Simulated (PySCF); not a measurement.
# RbMg at other levels of theory

Aim: see what other levels and later steps give for RbMg.

Program: PySCF 2.14.0. Level of theory: each script names its method and basis. These are calculated values, not measurements.

3 further runs of the same task are left out: 1 for a known fault of the program, 2 that didn't finish.

## Step 1: Where the work starts

RbMg: 2 atoms, charge 0, spin multiplicity 2.

Bond lengths: Rb1–Mg2 3.074 Å.

## Step 2: Base script

input.py

```python
from pyscf import gto, scf, mp

mol = gto.M(
    atom='Rb 0 0 0; Mg 0 0 3.074',
    basis='ano-rcc-vdzp',
    charge=0,
    spin=1,
    verbose=3,
)
mf = scf.UHF(mol)
mf = mf.sfx2c1e()
mf.kernel()
mp.MP2(mf, frozen=10).kernel()
mf.dip_moment()
print('orbital energies (hartree):', [e[max(0, n-3):n+3].round(4) for e, n in zip(mf.mo_energy, mol.nelec)])
```

Started as:

```console
$ python input.py
```

What it wrote:

```text
WARN: HOMO -0.0334232161524044 >= LUMO -0.0334232161524044

converged SCF energy = -3178.96410146302  <S^2> = 0.8017016  2S+1 = 2.0510501
E(UMP2) = -3179.31620005276  E_corr = -0.352098589742564
E(SCS-UMP2) = -3179.29538717515  E_corr = -0.33128571212792
Dipole moment(X, Y, Z, Debye): -0.00000,  0.00000,  2.61519
orbital energies (hartree): [array([-0.8112, -0.2831, -0.131 ,  0.01  ,  0.01  ,  0.0404]), array([-0.8097, -0.8097, -0.276 ,  0.0255,  0.0255,  0.0305])]
```

Run time: 7 s. Hardware: 1 thread, shared host.

It gives: E(SCF) = -3178.964101 Eh, E(MP2) − E(SCF) = -0.35210 Eh, ⟨S²⟩ = 0.802, μ = 2.62 D (of the SCF density).

The bond length is a typed value, not an optimised one.

## Step 3: M062x (UKS)

Run 1 changes functional: none (Hartree–Fock) → m062x; SCF type: UHF → UKS; step after the SCF: mp2 → analyze.

input.py

```python
from pyscf import gto, dft

mol = gto.M(
    atom='Rb 0 0 0; Mg 0 0 3.074',
    basis='ano-rcc-vdzp',
    charge=0,
    spin=1,
    verbose=3,
)
mf = dft.UKS(mol, xc='m062x')
mf = mf.sfx2c1e()
mf.kernel()
mf.analyze()
print('orbital energies (hartree):', [e[max(0, n-3):n+3].round(4) for e, n in zip(mf.mo_energy, mol.nelec)])
```

Started as:

```console
$ python input.py
```

What it wrote:

```text
converged SCF energy = -3181.48071272895  <S^2> = 0.75360538  2S+1 = 2.0036021
**** MO energy ****
                             alpha | beta                alpha | beta
MO #1   energy= -556.706604485428  | -556.706049504478  occ= 1 | 1
MO #2   energy= -75.4701228043441  | -75.4694291321487  occ= 1 | 1
MO #3   energy= -66.9950009867468  | -66.9946504210056  occ= 1 | 1
MO #4   energy= -66.9950009867393  | -66.9946472830684  occ= 1 | 1
MO #5   energy= -66.9949689489071  | -66.9946472830609  occ= 1 | 1
MO #6   energy= -47.6213881636717  | -47.6204843164478  occ= 1 | 1
MO #7   energy= -11.6369251348353  | -11.6355898811045  occ= 1 | 1
MO #8   energy= -8.89207996918228  | -8.89136446693781  occ= 1 | 1
MO #9   energy= -8.89197098099877  | -8.89122691340311  occ= 1 | 1
MO #10  energy= -8.89197098098432  | -8.89122691338859  occ= 1 | 1
MO #11  energy= -4.27205098791497  | -4.27155114470461  occ= 1 | 1
MO #12  energy= -4.27199432225074  | -4.27148436533228  occ= 1 | 1
MO #13  energy= -4.27199432223964  | -4.2714843653213   occ= 1 | 1
MO #14  energy= -4.2719387987524   | -4.27142779003825  occ= 1 | 1
MO #15  energy= -4.2719385956028   | -4.27142757863714  occ= 1 | 1
MO #16  energy= -3.32611988720027  | -3.32520451193796  occ= 1 | 1
MO #17  energy= -2.00289252813395  | -2.00124510576923  occ= 1 | 1
MO #18  energy= -2.00115518719276  | -2.00091698143351  occ= 1 | 1
MO #19  energy= -2.00115518718433  | -2.00091698142509  occ= 1 | 1
MO #20  energy= -1.36742416479377  | -1.36359400567332  occ= 1 | 1
MO #21  energy= -0.713737812227738 | -0.71335392354365  occ= 1 | 1
MO #22  energy= -0.708857524756688 | -0.708624169874881 occ= 1 | 1
MO #23  energy= -0.708857524749712 | -0.708624169868204 occ= 1 | 1
MO #24  energy= -0.251522604059002 | -0.240736907771285 occ= 1 | 1
MO #25  energy= -0.119438822476279 | -0.0698738033342776 occ= 1 | 0
MO #26  energy= -0.0269463152045832 | -0.0406757594141379 occ= 0 | 0
MO #27  energy= -0.026946315191085 | -0.0406757594082057 occ= 0 | 0
MO #28  energy= -0.00279894104991563 | 0.00748637202055225 occ= 0 | 0
MO #29  energy= 0.0213255911927422 | 0.012725171905423  occ= 0 | 0
MO #30  energy= 0.0213255912586735 | 0.0127251719769821 occ= 0 | 0
MO #31  energy= 0.0273939636105593 | 0.0395995824828796 occ= 0 | 0
MO #32  energy= 0.3305956334756    | 0.341559383846684  occ= 0 | 0
MO #33  energy= 0.432735908078724  | 0.431541962990706  occ= 0 | 0
MO #34  energy= 0.432740433637375  | 0.431549961939264  occ= 0 | 0
MO #35  energy= 0.436170067750969  | 0.435565983799467  occ= 0 | 0
MO #36  energy= 0.436170067762243  | 0.435565983810304  occ= 0 | 0
MO #37  energy= 0.440318566029704  | 0.43906260768153   occ= 0 | 0
MO #38  energy= 0.559817988282299  | 0.557972687267475  occ= 0 | 0
MO #39  energy= 0.6939704813846    | 0.690943172959096  occ= 0 | 0
MO #40  energy= 0.693970481416491  | 0.690943172990228  occ= 0 | 0
MO #41  energy= 0.832538003701195  | 0.832840909388077  occ= 0 | 0
MO #42  energy= 2.69855271975745   | 2.69696703845897   occ= 0 | 0
MO #43  energy= 2.69855271976254   | 2.69696703846403   occ= 0 | 0
MO #44  energy= 2.88118614176664   | 2.88027629698256   occ= 0 | 0
MO #45  energy= 4.85028674115383   | 4.85029655153939   occ= 0 | 0
MO #46  energy= 4.85028985410567   | 4.85030222631722   occ= 0 | 0
MO #47  energy= 4.85089335200143   | 4.8510906468332    occ= 0 | 0
MO #48  energy= 4.85089335201002   | 4.8510906468418    occ= 0 | 0
MO #49  energy= 4.85899281345576   | 4.85924573525268   occ= 0 | 0

To work with the spin densities directly, `use mulliken_meta_spin()` only printing them here.

 ** Mulliken spin pop alpha/beta on meta-lowdin orthogonal AOs **
 ** Mulliken Spin Density (per atom)  **
spin density of  0 Rb =      0.78927
spin density of  1 Mg =      0.21073
 ** Mulliken pop alpha/beta on meta-lowdin orthogonal AOs **
 ** Mulliken atomic charges   ( Nelec_alpha | Nelec_beta ) **
charge of  0Rb =     -0.06063  (    18.92495     18.13568 )
charge of  1Mg =      0.06063  (     6.07505      5.86432 )
Dipole moment(X, Y, Z, Debye): -0.00000,  0.00000,  1.00270
orbital energies (hartree): [array([-0.7089, -0.2515, -0.1194, -0.0269, -0.0269, -0.0028]), array([-0.7086, -0.7086, -0.2407, -0.0699, -0.0407, -0.0407])]
```

Wall time 15 s (1 thread, shared host).

This run: E(SCF) = -3181.480713 Eh, ⟨S²⟩ = 0.754, μ = 1.00 D.

## Step 4: Polarisability

Run 2 changes step after the SCF: mp2 → polarizability.

input.py, as its differences from that of step 2:

```diff
@@ -1,2 +1,3 @@
-from pyscf import gto, scf, mp
+from pyscf import gto, scf
+from pyscf.prop.polarizability import uhf as pol
 
@@ -12,3 +13,4 @@
 mf.kernel()
-mp.MP2(mf, frozen=10).kernel()
+print('polarizability (a.u.)')
+print(pol.Polarizability(mf).polarizability().round(4))
 mf.dip_moment()
```

Started as:

```console
$ python input.py
```

What it wrote:

```text
WARN: HOMO -0.0334232161524044 >= LUMO -0.0334232161524044

converged SCF energy = -3178.96410146302  <S^2> = 0.8017016  2S+1 = 2.0510501
polarizability (a.u.)
[[522.3837   0.       0.    ]
 [  0.     522.3837  -0.    ]
 [  0.      -0.     565.935 ]]
Dipole moment(X, Y, Z, Debye): -0.00000,  0.00000,  2.61519
orbital energies (hartree): [array([-0.8112, -0.2831, -0.131 ,  0.01  ,  0.01  ,  0.0404]), array([-0.8097, -0.8097, -0.276 ,  0.0255,  0.0255,  0.0305])]
```

Run time: 7.2 s. Hardware: 1 thread, shared host.

Result: E(SCF) = -3178.964101 Eh (no change), ⟨S²⟩ = 0.802, μ = 2.62 D, α(xx, yy, zz) = 522.4, 522.4, 565.9 bohr³.

## Step 5: B3lyp (UKS)

Run 3 changes functional: none (Hartree–Fock) → b3lyp; SCF type: UHF → UKS; step after the SCF: mp2 → analyze.

input.py

```python
from pyscf import gto, dft

mol = gto.M(
    atom='Rb 0 0 0; Mg 0 0 3.074',
    basis='ano-rcc-vdzp',
    charge=0,
    spin=1,
    verbose=3,
)
mf = dft.UKS(mol, xc='b3lyp')
mf = mf.sfx2c1e()
mf.kernel()
mf.analyze()
print('orbital energies (hartree):', [e[max(0, n-3):n+3].round(4) for e, n in zip(mf.mo_energy, mol.nelec)])
```

Started as:

```console
$ python input.py
```

What it wrote:

```text
converged SCF energy = -3181.38378533343  <S^2> = 0.75474702  2S+1 = 2.0047414
**** MO energy ****
                             alpha | beta                alpha | beta
MO #1   energy= -553.824000857797  | -553.823695666272  occ= 1 | 1
MO #2   energy= -74.5105290629124  | -74.5102220642578  occ= 1 | 1
MO #3   energy= -66.04580310282    | -66.0456381302148  occ= 1 | 1
MO #4   energy= -66.0458031028127  | -66.045622058618   occ= 1 | 1
MO #5   energy= -66.0457973887102  | -66.0456220586107  occ= 1 | 1
MO #6   energy= -46.856615375026   | -46.8560575133915  occ= 1 | 1
MO #7   energy= -11.2648304686416  | -11.2642532524204  occ= 1 | 1
MO #8   energy= -8.52905467381507  | -8.52874035332721  occ= 1 | 1
MO #9   energy= -8.52891900253487  | -8.52853651321951  occ= 1 | 1
MO #10  energy= -8.5289190025201   | -8.52853651320461  occ= 1 | 1
MO #11  energy= -3.99540302919262  | -3.99508577317887  occ= 1 | 1
MO #12  energy= -3.99535696654922  | -3.99502055073273  occ= 1 | 1
MO #13  energy= -3.99535696653801  | -3.99502055072165  occ= 1 | 1
MO #14  energy= -3.99526370330309  | -3.99488880633513  occ= 1 | 1
MO #15  energy= -3.99526323822798  | -3.99488834086078  occ= 1 | 1
MO #16  energy= -3.09382948223843  | -3.09305632208509  occ= 1 | 1
MO #17  energy= -1.82504776064232  | -1.82358551189139  occ= 1 | 1
MO #18  energy= -1.82401492162423  | -1.8235855118826   occ= 1 | 1
MO #19  energy= -1.82401492161543  | -1.82339145940609  occ= 1 | 1
MO #20  energy= -1.25874663544952  | -1.25693291138596  occ= 1 | 1
MO #21  energy= -0.641824464095791 | -0.640423228921274 occ= 1 | 1
MO #22  energy= -0.637749594258072 | -0.636173586273979 occ= 1 | 1
MO #23  energy= -0.637749594251044 | -0.636173586266707 occ= 1 | 1
MO #24  energy= -0.209401076953579 | -0.202884160286674 occ= 1 | 1
MO #25  energy= -0.0972998641232392 | -0.0563035100238665 occ= 1 | 0
MO #26  energy= -0.0468829758068352 | -0.0433329169993992 occ= 0 | 0
MO #27  energy= -0.0468829757898123 | -0.043332916979872 occ= 0 | 0
MO #28  energy= -0.0239269050495938 | -0.00621074243879693 occ= 0 | 0
MO #29  energy= 0.000568982081205619 | 0.0090893909024291 occ= 0 | 0
MO #30  energy= 0.000568982144261882 | 0.00908939096332637 occ= 0 | 0
MO #31  energy= 0.0086374599886998 | 0.0129375886591904 occ= 0 | 0
MO #32  energy= 0.284746445946594  | 0.290888956666013  occ= 0 | 0
MO #33  energy= 0.36518466627173   | 0.366399992276517  occ= 0 | 0
MO #34  energy= 0.36518471216973   | 0.36640004364341   occ= 0 | 0
MO #35  energy= 0.370043878117384  | 0.371212259016724  occ= 0 | 0
MO #36  energy= 0.37004387812847   | 0.371212259027782  occ= 0 | 0
MO #37  energy= 0.379293644227428  | 0.381353337509867  occ= 0 | 0
MO #38  energy= 0.518915790135775  | 0.523550424117464  occ= 0 | 0
MO #39  energy= 0.631986138866918  | 0.636648016574659  occ= 0 | 0
MO #40  energy= 0.631986138896642  | 0.636648016604508  occ= 0 | 0
MO #41  energy= 0.772628572046756  | 0.777067686845776  occ= 0 | 0
MO #42  energy= 2.57950117424591   | 2.58004514135766   occ= 0 | 0
MO #43  energy= 2.57950117425126   | 2.58004514136302   occ= 0 | 0
MO #44  energy= 2.76182117262249   | 2.76363556778894   occ= 0 | 0
MO #45  energy= 4.71618222510131   | 4.71640267733275   occ= 0 | 0
MO #46  energy= 4.7161956310774    | 4.71641617142566   occ= 0 | 0
MO #47  energy= 4.71708398638386   | 4.71769569535185   occ= 0 | 0
MO #48  energy= 4.71708398639246   | 4.71769569536047   occ= 0 | 0
MO #49  energy= 4.72520847162702   | 4.72592838417725   occ= 0 | 0

To work with the spin densities directly, `use mulliken_meta_spin()` only printing them here.

 ** Mulliken spin pop alpha/beta on meta-lowdin orthogonal AOs **
 ** Mulliken Spin Density (per atom)  **
spin density of  0 Rb =      0.77510
spin density of  1 Mg =      0.22490
 ** Mulliken pop alpha/beta on meta-lowdin orthogonal AOs **
 ** Mulliken atomic charges   ( Nelec_alpha | Nelec_beta ) **
charge of  0Rb =     -0.01380  (    18.89445     18.11935 )
charge of  1Mg =      0.01380  (     6.10555      5.88065 )
Dipole moment(X, Y, Z, Debye): -0.00000,  0.00000,  0.30734
orbital energies (hartree): [array([-0.6377, -0.2094, -0.0973, -0.0469, -0.0469, -0.0239]), array([-0.6362, -0.6362, -0.2029, -0.0563, -0.0433, -0.0433])]
```

Run time: 11 s. Hardware: 1 thread, shared host.

Outcome: E(SCF) = -3181.383785 Eh, ⟨S²⟩ = 0.755, μ = 0.31 D.

## Step 6: Population analysis

Run 4 changes step after the SCF: mp2 → analyze.

input.py

```python
from pyscf import gto, scf

mol = gto.M(
    atom='Rb 0 0 0; Mg 0 0 3.074',
    basis='ano-rcc-vdzp',
    charge=0,
    spin=1,
    verbose=3,
)
mf = scf.UHF(mol)
mf = mf.sfx2c1e()
mf.kernel()
mf.analyze()
print('orbital energies (hartree):', [e[max(0, n-3):n+3].round(4) for e, n in zip(mf.mo_energy, mol.nelec)])
```

Started as:

```console
$ python input.py
```

What it wrote:

```text
converged SCF energy = -3178.96410146302  <S^2> = 0.8017016  2S+1 = 2.0510501
**** MO energy ****
                             alpha | beta                alpha | beta
MO #1   energy= -561.747554781346  | -561.747244455439  occ= 1 | 1
MO #2   energy= -77.4650267002703  | -77.4644765517223  occ= 1 | 1
MO #3   energy= -68.4827048854342  | -68.4827837385089  occ= 1 | 1
MO #4   energy= -68.4827048854265  | -68.4826537514057  occ= 1 | 1
MO #5   energy= -68.4826723463251  | -68.4826537513981  occ= 1 | 1
MO #6   energy= -49.1293075184773  | -49.1289570890797  occ= 1 | 1
MO #7   energy= -12.5560008393112  | -12.5549384717224  occ= 1 | 1
MO #8   energy= -9.57950471543803  | -9.57959450745282  occ= 1 | 1
MO #9   energy= -9.57939693645207  | -9.57922049955974  occ= 1 | 1
MO #10  energy= -9.57939693643789  | -9.57922049954537  occ= 1 | 1
MO #11  energy= -4.64087980551546  | -4.64084240325778  occ= 1 | 1
MO #12  energy= -4.64080320479767  | -4.64069272165897  occ= 1 | 1
MO #13  energy= -4.64080320478688  | -4.64069272164832  occ= 1 | 1
MO #14  energy= -4.64073758888005  | -4.64056357387628  occ= 1 | 1
MO #15  energy= -4.64073758886925  | -4.64056357386544  occ= 1 | 1
MO #16  energy= -3.79431741531496  | -3.79373607763768  occ= 1 | 1
MO #17  energy= -2.2966024844985   | -2.29522458819246  occ= 1 | 1
MO #18  energy= -2.29453332577343  | -2.29430749220665  occ= 1 | 1
MO #19  energy= -2.29453332576528  | -2.29430749219849  occ= 1 | 1
MO #20  energy= -1.57084294859065  | -1.56788031086665  occ= 1 | 1
MO #21  energy= -0.8162677062576   | -0.816987851811332 occ= 1 | 1
MO #22  energy= -0.811227367047836 | -0.809740873748884 occ= 1 | 1
MO #23  energy= -0.811227367042354 | -0.809740873742593 occ= 1 | 1
MO #24  energy= -0.283098409249655 | -0.27599571455729  occ= 1 | 1
MO #25  energy= -0.131004537732196 | 0.0255322929218109 occ= 1 | 0
MO #26  energy= 0.00996223861191904 | 0.0255322929305604 occ= 0 | 0
MO #27  energy= 0.00996223861809707 | 0.0305124233481663 occ= 0 | 0
MO #28  energy= 0.0403856529697384 | 0.0715793026406342 occ= 0 | 0
MO #29  energy= 0.0740073224682961 | 0.0849155788474475 occ= 0 | 0
MO #30  energy= 0.0740073225402404 | 0.0861336212659403 occ= 0 | 0
MO #31  energy= 0.0763049307135478 | 0.0861336213364227 occ= 0 | 0
MO #32  energy= 0.431943006871377  | 0.453318264835667  occ= 0 | 0
MO #33  energy= 0.588105926740991  | 0.589159773694097  occ= 0 | 0
MO #34  energy= 0.588105926761412  | 0.589159773714519  occ= 0 | 0
MO #35  energy= 0.588660562523603  | 0.591813520094603  occ= 0 | 0
MO #36  energy= 0.592454305075731  | 0.593144796101278  occ= 0 | 0
MO #37  energy= 0.592454305086816  | 0.593144796112472  occ= 0 | 0
MO #38  energy= 0.693499185846603  | 0.702297746160213  occ= 0 | 0
MO #39  energy= 0.853414208343798  | 0.864815504993012  occ= 0 | 0
MO #40  energy= 0.853414208373961  | 0.864815505022703  occ= 0 | 0
MO #41  energy= 1.01291752780614   | 1.02067607254062   occ= 0 | 0
MO #42  energy= 3.02888750015996   | 3.02966128536119   occ= 0 | 0
MO #43  energy= 3.02888750016462   | 3.02966128536591   occ= 0 | 0
MO #44  energy= 3.22277114995428   | 3.22249934635061   occ= 0 | 0
MO #45  energy= 5.18410582754752   | 5.18420544337528   occ= 0 | 0
MO #46  energy= 5.18410582754833   | 5.1842054433761    occ= 0 | 0
MO #47  energy= 5.18465346570321   | 5.1849407047779    occ= 0 | 0
MO #48  energy= 5.18465346571184   | 5.18494070478651   occ= 0 | 0
MO #49  energy= 5.19316977771928   | 5.1934775206973    occ= 0 | 0

To work with the spin densities directly, `use mulliken_meta_spin()` only printing them here.

 ** Mulliken spin pop alpha/beta on meta-lowdin orthogonal AOs **
 ** Mulliken Spin Density (per atom)  **
spin density of  0 Rb =      0.86076
spin density of  1 Mg =      0.13924
 ** Mulliken pop alpha/beta on meta-lowdin orthogonal AOs **
 ** Mulliken atomic charges   ( Nelec_alpha | Nelec_beta ) **
charge of  0Rb =     -0.06756  (    18.96416     18.10340 )
charge of  1Mg =      0.06756  (     6.03584      5.89660 )
Dipole moment(X, Y, Z, Debye): -0.00000,  0.00000,  2.61519
orbital energies (hartree): [array([-0.8112, -0.2831, -0.131 ,  0.01  ,  0.01  ,  0.0404]), array([-0.8097, -0.8097, -0.276 ,  0.0255,  0.0255,  0.0305])]
```

Run time: 7 s. Hardware: 1 thread, shared host.

This run: E(SCF) = -3178.964101 Eh (no change), ⟨S²⟩ = 0.802, μ = 2.62 D.

## Step 7: SCF alone

Run 5 changes step after the SCF: mp2 → none.

input.py, as its differences from that of step 2:

```diff
@@ -1,2 +1,2 @@
-from pyscf import gto, scf, mp
+from pyscf import gto, scf
 
@@ -12,3 +12,2 @@
 mf.kernel()
-mp.MP2(mf, frozen=10).kernel()
 mf.dip_moment()
```

Started as:

```console
$ python input.py
```

What it wrote:

```text
WARN: HOMO -0.0334232161524044 >= LUMO -0.0334232161524044

converged SCF energy = -3178.96410146302  <S^2> = 0.8017016  2S+1 = 2.0510501
Dipole moment(X, Y, Z, Debye): -0.00000,  0.00000,  2.61519
orbital energies (hartree): [array([-0.8112, -0.2831, -0.131 ,  0.01  ,  0.01  ,  0.0404]), array([-0.8097, -0.8097, -0.276 ,  0.0255,  0.0255,  0.0305])]
```

It took 6.7 s on 1 thread, shared host.

This run: E(SCF) = -3178.964101 Eh (no change), ⟨S²⟩ = 0.802, μ = 2.62 D.

## Step 8: Comparison

```
                run  E(SCF) (hartree)  from base (eV)  gap, α spin (eV)  SCF dipole (D)                           after the SCF
               base      -3178.964101               0              3.84            2.62  MP2 correlation -9.581 eV, core frozen
        m062x (UKS)      -3181.480713  not comparable              2.52            1.00                                     n/a
     polarisability      -3178.964101          0.0000              3.84            2.62                      mean α 536.9 bohr³
        b3lyp (UKS)      -3181.383785  not comparable              1.37            0.31                                     n/a
population analysis      -3178.964101          0.0000              3.84            2.62                                     n/a
          SCF alone      -3178.964101          0.0000              3.84            2.62                                     n/a
```

Wall time on 1 thread, shared host, start-up included: base 7 s; m062x (UKS) 15 s; polarisability 7.2 s; b3lyp (UKS) 11 s; population analysis 7 s; SCF alone 6.7 s.

In words: The α-spin gap between the frontier levels is 1.4 eV with b3lyp (20 % exact exchange) and 2.5 eV with m062x (54 %): exact exchange opens it. A lower total energy from another functional means nothing by itself.
